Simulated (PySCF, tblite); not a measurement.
# C₅H₆N₂O₂S: geometry, infrared bands and NMR shifts

Wanted: the infrared bands and NMR shifts of C₅H₆N₂O₂S (`COC(=O)c1nnsc1C`), by calculation.

Programs: tblite 0.8.0 and PySCF 2.14.0, with density-fitted response routines of our own. Each step states its level of theory. These are calculated values for one molecule in the gas phase, unless marked as measured. Atoms count from 0, in the outputs and in this text.

## (1) The starting structure

16 atoms, charge 0, multiplicity 1; geometry from: force field or distance geometry start.

Bonds of the start (Å): C0–O1 1.44, O1–C2 1.36, C2–O3 1.21, C2–C4 1.47, C4–N5 1.40, N5–N6 1.32, N6–S7 1.66, S7–C8 1.72, C8–C9 1.49, C8–C4 1.39, C0–H10 1.09, C0–H11 1.10, C0–H12 1.08, C9–H13 1.09, C9–H14 1.09, C9–H15 1.09.

## (2) Geometry optimisation with GFN2-xTB

What the job is given:

```
{"job": {"kind": "relax", "xc": "GFN2-xTB", "basis": "xTB"}, "charge": 0, "multiplicity": 1}
C      3.085000    -0.136000    -0.169200
O      1.866000     0.612900    -0.359700
C      0.740800    -0.093100    -0.063200
O      0.720400    -1.248700     0.305000
C     -0.478000     0.702900    -0.257800
N     -0.406500     2.029500    -0.702800
N     -1.593600     2.587800    -0.825400
S     -2.830500     1.550800    -0.418000
C     -1.769900     0.247300    -0.052100
C     -2.287100    -1.069200     0.405200
H      3.094600    -1.002300    -0.837200
H      3.178400    -0.446800     0.877600
H      3.911900     0.520000    -0.411800
H     -1.884800    -1.307600     1.391300
H     -1.975700    -1.847200    -0.291200
H     -3.378500    -1.091400     0.475100
```

Launch:

```
$ OMP_NUM_THREADS=1 python probes_run.py task.json out
```

One launch serves the whole session: the jobs run in the order shown.

The log of the run:

```text
step      E/eV     max force
  0    -842.52519    3.247
  1    -842.73080    0.980
  2    -842.74729    0.327
  3    -842.75596    0.279
  4    -842.76199    0.341
  5    -842.76631    0.163
  6    -842.76912    0.116
  7    -842.77094    0.167
  8    -842.77284    0.163
  9    -842.77423    0.098
 10    -842.77532    0.113
 11    -842.77633    0.105
 12    -842.77740    0.106
 13    -842.77832    0.078
 14    -842.77893    0.056
 15    -842.77937    0.054
 16    -842.77977    0.049
 17    -842.78008    0.039
 18    -842.78025    0.023
 19    -842.78033    0.021
 20    -842.78040    0.020
 21    -842.78045    0.019
 22    -842.78048    0.012
 23    -842.78050    0.011
 24    -842.78051    0.010
 25    -842.78053    0.010
```

Step by step:

| step | energy from step 0 (eV) | largest force (eV/Å) |
| --- | --- | --- |
| 0 | 0.0000 | 3.2468 |
| 1 | -0.2056 | 0.9803 |
| 2 | -0.2221 | 0.3275 |
| 3 | -0.2308 | 0.2794 |
| 4 | -0.2368 | 0.3414 |
| 5 | -0.2411 | 0.1634 |
| 6 | -0.2439 | 0.1157 |
| 7 | -0.2458 | 0.1675 |
| 8 | -0.2477 | 0.1629 |
| 9 | -0.2490 | 0.0978 |
| 10 | -0.2501 | 0.1125 |
| 11 | -0.2511 | 0.1047 |
| 12 | -0.2522 | 0.1056 |
| 13 | -0.2531 | 0.0781 |
| 14 | -0.2537 | 0.0564 |
| 15 | -0.2542 | 0.0541 |
| 16 | -0.2546 | 0.0491 |
| 17 | -0.2549 | 0.0392 |
| 18 | -0.2551 | 0.0235 |
| 19 | -0.2551 | 0.0206 |
| 20 | -0.2552 | 0.0197 |
| 21 | -0.2553 | 0.0195 |
| 22 | -0.2553 | 0.0117 |
| 23 | -0.2553 | 0.0110 |
| 24 | -0.2553 | 0.0105 |
| 25 | -0.2553 | 0.0096 |

Close pairs (by a distance rule), those that changed most:

| bond | before (Å) | after (Å) | change (Å) |
| --- | --- | --- | --- |
| N5–N6 | 1.318 | 1.246 | -0.072 |
| C4–N5 | 1.401 | 1.347 | -0.054 |
| O1–C2 | 1.361 | 1.331 | -0.030 |
| C0–O1 | 1.443 | 1.419 | -0.024 |
| C8–C9 | 1.487 | 1.477 | -0.010 |
| S7–C8 | 1.720 | 1.712 | -0.008 |
| N6–S7 | 1.665 | 1.672 | +0.007 |
| C9–H15 | 1.094 | 1.086 | -0.007 |

The final coordinates are the input of the step that follows.

## (3) Infrared spectrum with GFN2-xTB

What the job is given:

```
{"job": {"kind": "ir", "xc": "GFN2-xTB", "basis": "xTB"}, "charge": 0, "multiplicity": 1}
C      3.051911    -0.130653    -0.167490
O      1.828775     0.569033    -0.335121
C      0.720268    -0.113462    -0.059354
O      0.700911    -1.262573     0.314837
C     -0.488361     0.705040    -0.265404
N     -0.425117     1.983348    -0.685081
N     -1.522914     2.557375    -0.815657
S     -2.825962     1.582587    -0.430857
C     -1.792752     0.269555    -0.056259
C     -2.259396    -1.055145     0.399460
H      3.083003    -1.005632    -0.820842
H      3.162131    -0.462441     0.867494
H      3.838434     0.571687    -0.430528
H     -1.820874    -1.287422     1.369555
H     -1.914589    -1.825553    -0.289753
H     -3.343065    -1.086799     0.470733
```

The log of the run:

```text
mode    cm-1     km/mol
  1     -78.4      0.39
  2      45.5      7.17
  3      62.4      0.57
  4     103.8      0.35
  5     118.3      3.85
  6     188.9      0.59
  7     242.7      4.90
  8     274.4      7.42
  9     296.8     13.48
 10     367.2      0.95
 11     460.6      0.87
 12     505.3      8.54
 13     568.9      3.86
 14     619.1     10.08
 15     675.6      8.39
 16     735.6     21.57
 17     738.1      7.20
 18     817.2     50.52
 19     907.6     59.70
 20     994.5     16.80
 21    1014.0      9.76
 22    1087.6     66.54
 23    1122.7      1.56
 24    1148.0     12.81
 25    1175.6    147.42
 26    1217.5    169.08
 27    1347.6    102.07
 28    1387.2      9.91
 29    1396.1     40.23
 30    1425.4    255.82
 31    1436.3      5.10
 32    1440.9      9.84
 33    1447.7      0.55
 34    1460.9      4.43
 35    1471.2     40.57
 36    1737.1    339.08
 37    2972.0     14.54
 38    2984.2     17.06
 39    3004.8      0.93
 40    3025.7      0.15
 41    3048.0      6.01
 42    3051.7      7.64
```

Which atoms move in the most intense modes:

| cm⁻¹ | km/mol | atoms |
| --- | --- | --- |
| 817 | 50.5 | N6 22 %, O1 17 %, O3 14 %, N5 14 % |
| 908 | 59.7 | N5 30 %, C8 16 %, N6 11 %, H15 11 % |
| 1088 | 66.5 | O1 22 %, H15 18 %, C8 13 %, C0 13 % |
| 1176 | 147.4 | C8 26 %, O1 21 %, C2 12 % |
| 1218 | 169.1 | C2 33 %, C4 18 %, N5 16 %, C8 12 % |
| 1348 | 102.1 | C4 60 %, N5 17 %, C8 12 % |
| 1425 | 255.8 | N6 45 %, N5 41 % |
| 1737 | 339.1 | C2 63 %, O3 35 % |

## (4) Shielding tensors: PBE0/pcSseg-1

Same as in step 3 but for these lines:

```diff
@@ -1,2 +1,2 @@
-{"job": {"kind": "ir", "xc": "GFN2-xTB", "basis": "xTB"}, "charge": 0, "multiplicity": 1}
+{"job": {"kind": "nmr", "xc": "PBE0", "basis": "pcSseg-1"}, "charge": 0, "multiplicity": 1}
 C      3.051911    -0.130653    -0.167490
```

With the program's defaults for keys left out, this is: GIAO PBE0/pcSseg-1 NMR shielding, non-relativistic, gas phase.

The log of the run:

```text
coarse grid: 15072 points
cycle   1  E = -851.3089747072  dE =  2.056e+00  |g| = 9.058e-01  |ddm| = 4.141e+00
cycle   2  E = -850.9837117341  dE =  3.253e-01  |g| = 1.590e+00  |ddm| = 2.261e+00
cycle   3  E = -851.4497721985  dE = -4.661e-01  |g| = 2.776e-01  |ddm| = 1.614e+00
cycle   4  E = -851.4625264233  dE = -1.275e-02  |g| = 1.088e-01  |ddm| = 2.810e-01
cycle   5  E = -851.4644707585  dE = -1.944e-03  |g| = 3.076e-02  |ddm| = 8.825e-02
cycle   6  E = -851.4646364355  dE = -1.657e-04  |g| = 1.373e-02  |ddm| = 4.222e-02
cycle   7  E = -851.4646785526  dE = -4.212e-05  |g| = 3.320e-03  |ddm| = 1.772e-02
cycle   8  E = -851.4646811227  dE = -2.570e-06  |g| = 7.205e-04  |ddm| = 3.722e-03
final grid: 144424 points
cycle   9  E = -851.5439867909  dE = -1.788e-05  |g| = 1.540e-02  |ddm| = 3.873e-02
cycle  10  E = -851.5439026111  dE =  8.418e-05  |g| = 2.518e-02  |ddm| = 3.367e-02
cycle  11  E = -851.5440315516  dE = -1.289e-04  |g| = 3.878e-03  |ddm| = 2.441e-02
cycle  12  E = -851.5440347338  dE = -3.182e-06  |g| = 5.725e-04  |ddm| = 3.762e-03
cycle  13  E = -851.5440347957  dE = -6.195e-08  |g| = 1.567e-04  |ddm| = 5.428e-04
cycle  14  E = -851.5440348010  dE = -5.225e-09  |g| = 4.164e-05  |ddm| = 1.629e-04
cycle  15  E = -851.5440348012  dE = -2.390e-10  |g| = 2.242e-05  |ddm| = 5.602e-05
converged SCF energy = -851.5440348012

GIAO shielding tensors (ppm)
atom      isotropic    diamagn.    paramagn.     s11        s22        s33       span
  0 C      132.870     242.562    -109.692    103.937    117.459    177.214     73.277
  1 O      141.076     399.249    -258.173    -43.586    232.902    233.913    277.499
  2 C       17.150     250.853    -233.702    -76.618     56.807     71.261    147.879
  3 O      -88.718     406.242    -494.959   -365.053   -220.667    319.567    684.620
  4 C       36.943     252.162    -215.219    -21.026     45.202     86.655    107.680
  5 N     -219.445     324.823    -544.267   -628.502   -187.677    157.845    786.348
  6 N     -179.399     319.058    -498.458   -503.718   -155.317    120.837    624.554
  7 S      -63.384    1057.332   -1120.716   -483.109    118.274    174.682    657.791
  8 C        8.222     266.229    -258.007    -87.848    -17.746    130.260    218.109
  9 C      171.556     244.241     -72.686    154.480    179.899    180.288     25.809
 10 H       27.408      28.098      -0.690     23.743     25.283     33.198      9.455
 11 H       27.400      28.229      -0.828     23.731     25.292     33.178      9.447
 12 H       27.509      27.064       0.445     23.413     26.257     32.857      9.444
 13 H       28.507      29.197      -0.690     23.678     27.350     34.494     10.816
 14 H       28.521      29.049      -0.529     23.717     27.315     34.530     10.814
 15 H       28.753      27.010       1.743     22.226     29.083     34.951     12.725
```

Run time: 42 s. Hardware: 1 thread of Arm Neoverse V1, shared host; peak memory 0.92 GiB.

Shifts follow as δ = σ(reference) − σ, with reference shieldings (ppm) from runs at the same level and on the same kind of geometry: 1H TMS 31.72, 13C TMS 186.9, 15N NH3 267.7, 17O H2O 336.1, 33S CS2 504. The references are single molecules in the gas phase, so shifts against H2O, NH3 or PH3 are not on the usual liquid scales. Atoms listed in one row are averaged.

| atoms | environment | σ (ppm) | δ (ppm) | δ scaled to CDCl3 |
| --- | --- | --- | --- | --- |
| C8 | substituted aromatic carbon next to the ring sulfur | 8.2 | 178.7 | 168.1 |
| C2 | ester carbonyl carbon | 17.2 | 169.8 | 163.8 |
| C4 | substituted aromatic carbon next to a ring nitrogen | 36.9 | 150.0 | 144.5 |
| C0 | methyl carbon bonded to O | 132.9 | 54.1 | 50.8 |
| C9 | methyl carbon on an aromatic ring | 171.6 | 15.4 | 13.1 |
| H10, H11, H12 | hydrogen on a methyl carbon bonded to O | 27.44 | 4.28 | 4.14 |
| H13, H14, H15 | hydrogen on a methyl carbon on an aromatic ring | 28.59 | 3.12 | 3.05 |
| O3 | ester carbonyl oxygen | -88.7 | 424.8 | – |
| O1 | ester alkoxy oxygen | 141.1 | 195.0 | – |
| N5 | pyridine-type nitrogen of an azole | -219.4 | 487.2 | – |
| N6 | pyridine-type nitrogen of an azole | -179.4 | 447.1 | – |
| S7 | aromatic ring sulfur | -63 | 567 | – |

The scaled column applies a straight-line fit of computed shieldings to shifts measured in CDCl3, with any fitted terms for Cl, Br or S neighbours (root-mean-square error 0.16 ppm for H, 1.9 ppm for C).

Charges from the same density, by scheme (e):

| atoms | Mulliken | IAO | Hirshfeld | ESP fit |
| --- | --- | --- | --- | --- |
| C0 | -0.03 | -0.21 | -0.03 | -0.14 |
| O1 | -0.45 | -0.31 | -0.09 | -0.33 |
| C2 | 0.57 | 0.51 | 0.20 | 0.55 |
| O3 | -0.43 | -0.48 | -0.25 | -0.50 |
| C4 | 0.18 | -0.02 | -0.01 | 0.33 |
| N5 | -0.20 | -0.10 | -0.09 | -0.33 |
| N6 | -0.26 | -0.29 | -0.12 | -0.17 |
| S7 | 0.47 | 0.46 | 0.18 | 0.17 |
| C8 | -0.59 | -0.11 | 0.01 | 0.05 |
| C9 | -0.08 | -0.43 | -0.12 | -0.65 |

Mayer bond orders: C0–O1 0.87, O1–C2 1.13, C2–O3 1.90, C2–C4 0.98, C4–N5 1.24, N5–N6 1.59, N6–S7 1.08, S7–C8 1.32, C8–C9 1.08, C8–C4 1.31.

Ring of atoms C4, N5, N6, S7, C8: NICS(0) -10.9, NICS(1) -12.5, NICS(1)zz -28.6 ppm.

Orbitals, density, ELF and potential are computed afterwards from the orbital file.

Frontier orbitals at PBE0/pcSseg-1, with the share of their density that lies nearest to each atom:

| orbital | energy (eV) | lies on |
| --- | --- | --- |
| HOMO | -7.52 | N5, N6 about 36 % each; S7 16 %; C4 7 % |
| LUMO | -1.80 | C8 32 %; S7 21 %; N6 13 % |

ELF in a plane through or near 12 of the atoms.

Values, 10 rows by 14 columns:
```
0.00 0.00 0.00 0.00 0.00 0.00 0.00 0.00 0.00 0.00 0.00 0.00 0.00 0.00
0.00 0.00 0.00 0.00 0.00 0.00 0.00 0.00 0.00 0.00 0.00 0.00 0.00 0.00
0.00 0.00 0.00 0.00 0.00 0.01 0.04 0.00 0.01 0.02 0.01 0.00 0.00 0.00
0.00 0.00 0.00 0.02 0.01 0.70 0.87 0.69 0.19 0.62 0.77 0.90 0.00 0.00
0.00 0.00 0.02 0.49 0.57 0.19 0.74 0.34 0.23 0.16 0.98 0.98 0.01 0.00
0.00 0.03 0.96 0.95 0.60 0.52 0.30 0.66 0.79 0.26 0.15 0.03 0.00 0.00
0.00 0.00 0.97 0.88 0.18 0.90 0.04 0.80 0.19 0.61 0.20 0.85 0.12 0.00
0.00 0.00 0.00 0.00 0.00 0.00 0.92 0.83 0.40 0.77 0.67 0.69 0.05 0.00
0.00 0.00 0.00 0.00 0.00 0.00 0.16 0.04 0.89 0.88 0.01 0.01 0.00 0.00
0.00 0.00 0.00 0.00 0.00 0.00 0.00 0.00 0.11 0.07 0.00 0.00 0.00 0.00
```
The map spans 12.9 Å across and 10.5 Å up, centred on the molecule. Atoms in the plane (x, y in Å): C0 (-3.1, 0.1), O1 (-1.8, -0.6), C2 (-0.7, 0.1), O3 (-0.7, 1.3), C4 (0.5, -0.7), N5 (0.4, -2.1), N6 (1.5, -2.7), S7 (2.8, -1.6), C8 (1.8, -0.3), C9 (2.3, 1.1), H12 (-3.8, -0.6), H15 (3.4, 1.2).

log10 of the density (e/Å³) in the same plane.

Values, 10 rows by 14 columns:
```
-4.0 -4.0 -4.0 -4.0 -4.0 -4.0 -4.0 -4.0 -4.0 -4.0 -4.0 -4.0 -4.0 -4.0
-4.0 -4.0 -4.0 -4.0 -4.0 -4.0 -4.0 -4.0 -4.0 -4.0 -4.0 -4.0 -4.0 -4.0
-4.0 -4.0 -4.0 -3.9 -3.8 -2.7 -2.2 -2.6 -2.5 -2.2 -2.5 -3.3 -4.0 -4.0
-4.0 -4.0 -3.0 -2.0 -1.9 -0.8  0.3 -0.7 -0.9 -0.2 -0.6 -1.5 -3.1 -4.0
-4.0 -3.3 -2.0 -0.4 -0.3 -0.6  0.6 -0.5 -0.6  0.5  0.1 -1.1 -2.8 -4.0
-4.0 -2.7 -0.9  0.3  0.2  0.7  0.3  0.2  0.3  0.7 -0.8 -1.8 -2.9 -4.0
-4.0 -3.0 -1.5 -0.9 -0.8  0.0 -0.9  0.3 -0.3  0.0  0.6 -0.9 -2.3 -4.0
-4.0 -4.0 -3.5 -3.1 -2.8 -2.2 -0.7  0.5  0.6  0.2 -0.3 -1.3 -2.5 -4.0
-4.0 -4.0 -4.0 -4.0 -4.0 -3.8 -2.1 -1.5 -0.5 -0.8 -2.0 -2.8 -3.8 -4.0
-4.0 -4.0 -4.0 -4.0 -4.0 -4.0 -4.0 -3.3 -2.4 -2.5 -3.7 -4.0 -4.0 -4.0
```
The map spans 12.9 Å across and 10.5 Å up, centred on the molecule. Atoms in the plane (x, y in Å): C0 (-3.1, 0.1), O1 (-1.8, -0.6), C2 (-0.7, 0.1), O3 (-0.7, 1.3), C4 (0.5, -0.7), N5 (0.4, -2.1), N6 (1.5, -2.7), S7 (2.8, -1.6), C8 (1.8, -0.3), C9 (2.3, 1.1), H12 (-3.8, -0.6), H15 (3.4, 1.2).

On the surface of density 0.002 e/bohr³ the electrostatic potential runs from -1.75 V near N5 to 1.28 V near H15.

## (5) Results

| quantity | value |
| --- | --- |
| strongest single infrared mode (GFN2-xTB) | 1737 cm⁻¹, 339 km/mol |
| zero-point energy (GFN2-xTB) | 68.8 kcal/mol |
| 13C shifts against TMS (PBE0/pcSseg-1) | 178.7, 169.8, 150.0, 54.1, 15.4 ppm |
| 1H shifts against TMS (PBE0/pcSseg-1) | 4.28, 3.12 ppm |
| 17O shifts against H2O (PBE0/pcSseg-1) | 424.8, 195.0 ppm |
| 15N shifts against NH3 (PBE0/pcSseg-1) | 487.2, 447.1 ppm |
| 33S shifts against CS2 (PBE0/pcSseg-1) | 567 ppm |
| surface potential, least and greatest | -1.75 V and 1.28 V |

**Reading.** Over 25 steps the energy fell by 0.255 eV; of the bonded pairs, N5–N6 changed most, 1.318 to 1.246 Å. The lowest mode is imaginary (78i cm⁻¹), so the xTB geometry is not a minimum. The strongest single mode, at 1737 cm⁻¹, moves mainly C2 and O3. GFN2-xTB is a fitted tight-binding method: band positions and strengths are rough. Its intensities can rank the bands wrongly. H10, H11, H12 (mean) (hydrogen on a methyl carbon bonded to O) lies farthest downfield among hydrogen, at 4.28 ppm; its carbon carries O, which withdraws density. At PBE0/pcSseg-1: The largest span, 786 ppm, is at N5, where the paramagnetic term is -544 ppm. NICS(1)zz of -29 ppm above the planar ring from C4 marks a diatropic (aromatic) ring current. At PBE0/pcSseg-1, counted by nearest atom on the grid, the HOMO lies on N5, N6 about 36 % each; S7 16 %, the LUMO on C8 32 %; S7 21 %.
